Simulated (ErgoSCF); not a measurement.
**A workflow on C2H6Se (dimethylselenide)**

Wanted: a single-point energy (HF/3-21G), then the energy (HF/3-21G) of C2H6Se (dimethylselenide). 

Program for the calculation: ErgoSCF 3.8.

### Step 1. The molecule

C2H6Se has 9 atoms, charge 0, and is taken as a singlet. As SMILES, `C[Se]C`. The shape is that of a PBE0-D4/def2-TZVP optimisation.

Bond lengths: C1–Se2 1.940 Å, Se2–C3 1.940 Å, C1–H4 1.090 Å, C1–H5 1.089 Å, C1–H6 1.090 Å, C3–H7 1.090 Å, C3–H8 1.090 Å, C3–H9 1.089 Å. Some angles: C1–Se2–C3 96.9°, Se2–C1–H4 110.4°, Se2–C1–H5 107.0°, Se2–C1–H6 110.4°, Se2–C3–H7 110.4°, Se2–C3–H8 110.4°, Se2–C3–H9 107.0°, H4–C1–H5 109.3°, H4–C1–H6 110.4°, H5–C1–H6 109.3°.

### Step 2. A single-point energy at HF/3-21G (matrices on disk 0) (run 1)

File mol.xyz:

```xyz
9
C2H6Se
C     -0.594400     0.668400    -1.138000
Se     1.137100     0.569700    -0.268200
C      0.625700    -0.672800     1.131400
H     -0.892600    -0.313800    -1.503200
H     -0.489400     1.349300    -1.982000
H     -1.343000     1.060700    -0.450400
H     -0.158200    -0.242200     1.753800
H      0.291600    -1.615500     0.699100
H      1.511500    -0.850200     1.740300
```

File input.ego:

```
set_nthreads(8)
molecule "mol.xyz"
mat.write_to_file = 0
scf.use_diagonalization = 1
scf.output_mulliken_pop = 1
tmpdir = "."
scf.max_number_of_iterations = 100
basis = "3-21G"
run "HF"
```

The basis set 3-21G is read from a file made from the Basis Set Exchange's data (not shown).

The run is started by

```
ergo < input.ego
```

Output:

```text
INMA ERGO version 3.8
[... 27 lines left out ...]
INSC nuclearEnergy, energy_2el, energy = 187.068899, 806.394525, -2348.107422
[... 23 lines left out ...]
INSC nuclearEnergy, energy_2el, energy = 187.068899, 1191.224637, -2465.961059
[... 22 lines left out ...]
INSC nuclearEnergy, energy_2el, energy = 187.068899, 1154.321229, -2467.270620
[... 20 lines left out ...]
INSC nuclearEnergy, energy_2el, energy = 187.068899, 1155.111466, -2467.271959
[... 20 lines left out ...]
INSC nuclearEnergy, energy_2el, energy = 187.068899, 1155.109135, -2467.271959
[... 10 lines left out ...]
RESC FINAL ENERGY:      -2467.27195921139
[... 3 lines left out ...]
INSC SCF: dipole_moment_z [atomic units] =       0.11672833
[... 10 lines left out ...]
INSC Sum of Mulliken atomic charges:       0.0000000
```

It took 7.5 s on 8 threads of Arm Neoverse N1, host not shared; peak memory 0.26 GiB.

### Step 3. A single-point energy at HF/3-21G (matrices on disk 1) (run 2)

mol.xyz is that of step 2.

Changes to input.ego since step 2:

```diff
@@ -2,3 +2,3 @@
 molecule "mol.xyz"
-mat.write_to_file = 0
+mat.write_to_file = 1
 scf.use_diagonalization = 1
```

The basis set 3-21G is read from a file made from the Basis Set Exchange's data (not shown).

The run is started by

```
ergo < input.ego
```

Output:

```text
INMA ERGO version 3.8
[... 27 lines left out ...]
INSC nuclearEnergy, energy_2el, energy = 187.068899, 806.394525, -2348.107422
[... 23 lines left out ...]
INSC nuclearEnergy, energy_2el, energy = 187.068899, 1191.224637, -2465.961059
[... 22 lines left out ...]
INSC nuclearEnergy, energy_2el, energy = 187.068899, 1154.321229, -2467.270620
[... 20 lines left out ...]
INSC nuclearEnergy, energy_2el, energy = 187.068899, 1155.111466, -2467.271959
[... 20 lines left out ...]
INSC nuclearEnergy, energy_2el, energy = 187.068899, 1155.109135, -2467.271959
[... 10 lines left out ...]
RESC FINAL ENERGY:      -2467.27195921139
[... 3 lines left out ...]
INSC SCF: dipole_moment_z [atomic units] =       0.11672833
[... 10 lines left out ...]
INSC Sum of Mulliken atomic charges:       0.0000000
```

Wall time 7.8 s (8 threads of Arm Neoverse N1, host not shared); peak memory 0.26 GiB.

### Step 4. Results

```
                      quantity           value
 run 1, HF/3-21G: total energy  -2467.27196 Eh
run 1, HF/3-21G: dipole moment          1.44 D
```

**Reading.** Mulliken charges (run 2, HF/3-21G) run from -0.92 on C3 to +0.42 on Se2.
